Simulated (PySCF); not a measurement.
**PBE0/STO-3G run of RbCl (SMILES [Cl][Rb])**

What is the vertical ionisation energy of RbCl at PBE0/STO-3G? Input form: a Python script.

The results are computed with PySCF 2.14.0.

9 further runs of the same task are left out: 9 set aside as unsound or not needed.

### 1 The molecule

The species is RbCl (2 atoms), meant as a singlet with charge 0. SMILES: `[Cl][Rb]`. Geometry: a GFN2-xTB relaxation, a rough one for these elements and not checked as a minimum.

Bond lengths: Cl1–Rb2 2.715 Å.

### 2 A single-point energy at PBE0/STO-3G

Contents of input.py:

```python
# RbCl
from pyscf import gto, dft

system = gto.M(
    atom='Cl 0.000000 0.000000 0.000000; Rb 0.000000 0.000000 2.714820',
    basis='sto-3g',
    max_memory=1860,
    verbose=3,
    spin=0,
)

myscf = dft.RKS(system, xc='pbe0')
myscf.conv_tol = 1e-10
myscf.grids.level = 5
myscf.kernel()
if not myscf.converged:
    myscf = myscf.newton().run(myscf.mo_coeff, myscf.mo_occ)

etot = myscf.e_tot
print('E = %.10f Eh' % etot)
```

On the command line:

```sh
$ OMP_NUM_THREADS=1 python input.py
```

What it wrote:

```text
converged SCF energy = -3363.98250600543
E = -3363.9825060054 Eh
```

It took 2.1 s on 1 thread of Arm Neoverse V1, shared host; peak memory 0.22 GiB.

### 3 The doublet cation at the same level

Contents of calc.py:

```python
from pyscf import gto, dft

system = gto.M(
    atom=[
    ('Cl', (0.000000, 0.000000, 0.000000)),
    ('Rb', (0.000000, 0.000000, 2.714820)),
],
    charge=1,
    max_memory=1860,
    verbose=3,
    spin=1,
    basis='sto-3g',
)

mf = dft.UKS(system)
mf.xc = 'pbe0'
mf.conv_tol = 1e-10
mf.grids.level = 5
mf.kernel()
if not mf.converged:
    mf = mf.newton().run(mf.mo_coeff, mf.mo_occ)

energy = mf.e_tot
print('E = %.10f Eh' % energy)
```

On the command line:

```sh
$ OMP_NUM_THREADS=1 python calc.py
```

What it wrote:

```text
WARN: HOMO -0.525704710339127 >= LUMO -0.525704710339128

converged SCF energy = -3363.77015855567  <S^2> = 0.75012277  2S+1 = 2.0001228
E = -3363.7701585557 Eh
```

It took 3.3 s on 1 thread of Arm Neoverse V1, shared host; peak memory 0.22 GiB.

### 4 Summary of results

Level: PBE0/STO-3G.

```
                                          quantity           value
                        singlet RbCl: total energy  -3363.98251 Eh
                       singlet RbCl: dipole moment         10.18 D
                         singlet RbCl: HOMO energy        -1.73 eV
                         singlet RbCl: LUMO energy         3.59 eV
                       singlet RbCl: HOMO–LUMO gap         5.32 eV
                      doublet cation: total energy  -3363.77016 Eh
doublet cation: HOMO energy (highest over α and β)       -13.23 eV
 doublet cation: LUMO energy (lowest over α and β)       -10.01 eV
                              doublet cation: ⟨S²⟩           0.750
vertical ionisation energy (to the doublet cation)        5.778 eV
```

**Reading.** The vertical ionisation energy comes to 5.78 eV (133 kcal/mol). −ε(HOMO) before ionisation, 1.73 eV, is 4.05 eV below this ionisation energy. In a minimal basis such a difference can be off by several eV, whatever the method. Relativity is left out (singlet RbCl) although the molecule holds a heavy atom. Relativity is left out (doublet cation) although the molecule holds a heavy atom.
